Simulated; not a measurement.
# SbO5: from a guess to a relaxed structure

The task: take a trial cell of SbO5 to zero force and stress.

Method: DFT PBE, scalar-relativistic, plane waves, PAW.

## Step 1: Starting point

The structure is cubic, space group F-43m (No. 216). Conventional cell: a = 6.649 Å, b = 6.649 Å, c = 6.649 Å, α = 90.00°, β = 90.00°, γ = 90.00°. Sb (site symmetry -43m) has 16 O at 2.76 to 2.88 Å as nearest neighbours. O (site symmetry -43m) is surrounded by 12 O at 2.76 Å and 4 Sb at 2.88 Å. O (site symmetry 3m) has 9 O at 2.35 to 2.76 Å and 3 Sb at 2.76 Å as nearest neighbours.

As a file:

```
Sb O
1.0
     0.00000    3.32453    3.32453
     3.32453    0.00000    3.32453
     3.32453    3.32453    0.00000
Sb O
1 5
Direct
  0.00000 0.00000 0.00000
  0.75000 0.75000 0.75000
  0.37500 0.37500 0.87500
  0.37500 0.87500 0.37500
  0.87500 0.37500 0.37500
  0.37500 0.37500 0.37500
```

A structure generator made this guess: species swapped into a database cell of HoCu5 (F-43m, No. 216), with Sb on the Ho sites and O on the Cu sites. The dimensions are guesses.

## Step 2: Probe: one point on a coarse mesh

Input file input.yaml:

```yaml
crystal:
  lattice:
    - [0.0, 3.32452963, 3.32452963]
    - [3.32452963, 0.0, 3.32452963]
    - [3.32452963, 3.32452963, 0.0]
  atoms:
    - { symbol: Sb, position: [0.0, 0.0, 0.0] }
    - { symbol: O, position: [0.75, 0.75, 0.75] }
    - { symbol: O, position: [0.375, 0.375, 0.875] }
    - { symbol: O, position: [0.375, 0.875, 0.375] }
    - { symbol: O, position: [0.875, 0.375, 0.375] }
    - { symbol: O, position: [0.375, 0.375, 0.375] }
basis:
  ecutwfc: 420
kpoints:
  mp_grid: { grid: [4, 4, 4] }
hamiltonian:
  xc: pbe
scf:
  occupations: { method: gaussian, width: 0.1 }
  lower_state_search: "off"
output:
  forces: true
  stress: true
  eigenvalues: true
```

The run is started by

```bash
$ dft run input.yaml --threads 1 --pin off --max-ram 2560MiB --backend cpu --events-out ev --progress --plain --runs-dir out
```

Standard output (excerpt; [...] marks lines left out):

```text
Warning: RAYON_NUM_THREADS=1 ignored (pool sized by the plan → 1); use --threads N
[...]
Pseudopotentials: kind: paw
Pseudopotential: Sb, paw, valence charge 15, recommended cutoff 420 eV (normal), Sb.paw
Pseudopotential: O, paw, valence charge 6, recommended cutoff 420 eV (normal), O.paw
Functional definition: PBE
[...]
Crystal: 6 atoms, lattice volume = 73.489 Å³
Basis set: ecut = 420 eV, 1459 PW (Γ), exchange–correlation on 64×64×64 points (8 copies of the dense FFT grid, shifted against one another)
Bands: 29, of which v1, the nominal top of the filled ones, is band 23 counted from 1 (22 counted from 0)
Symmetry: 24 space group operations
Space group: F-43m (ITA 216), of the structure as read, at distance tolerance 4.2e-5 Å
[...]
SCF converged after 7 iterations
Free energy (F): -9300.887913 eV
[...]
E sigma→0 (E₀):  -9300.841634 eV
Entropy (-TS):   -0.092558 eV (-15.426 meV/atom)
Fermi energy:    5.412885 eV
[...]
--- Forces (eV/Å), atoms counted from 1 ---
  atom   1  Sb    -0.00000000     0.00000000     0.00000000
  atom   2  O     -0.00000000     0.00000000    -0.00000000
  atom   3  O      0.03604437     0.03604437    -0.03604437
  atom   4  O      0.03604437    -0.03604437     0.03604437
  atom   5  O     -0.03604437     0.03604437     0.03604437
  atom   6  O     -0.03604437    -0.03604437    -0.03604437
[...]
--- Stress (GPa, compression-positive) ---
      -16.875746      -0.000000       0.000000
       -0.000000     -16.875746      -0.000000
        0.000000      -0.000000     -16.875746
  P = ⅓ Tr σ = -16.8757 GPa (-168.757 kbar)
--- Band table (eV; the first three rows and the last of 8) ---
[...]
```

Run time: 1.8 s. Hardware: 1 thread of Arm Neoverse V1, shared host; peak memory 0.28 GiB.

From the probe: pressure -16.9 GPa, largest force 0.06 eV/Å, gap on this mesh none (metal). A cheap, loose relaxation comes first.

(Part 1 of 4 ends here.)
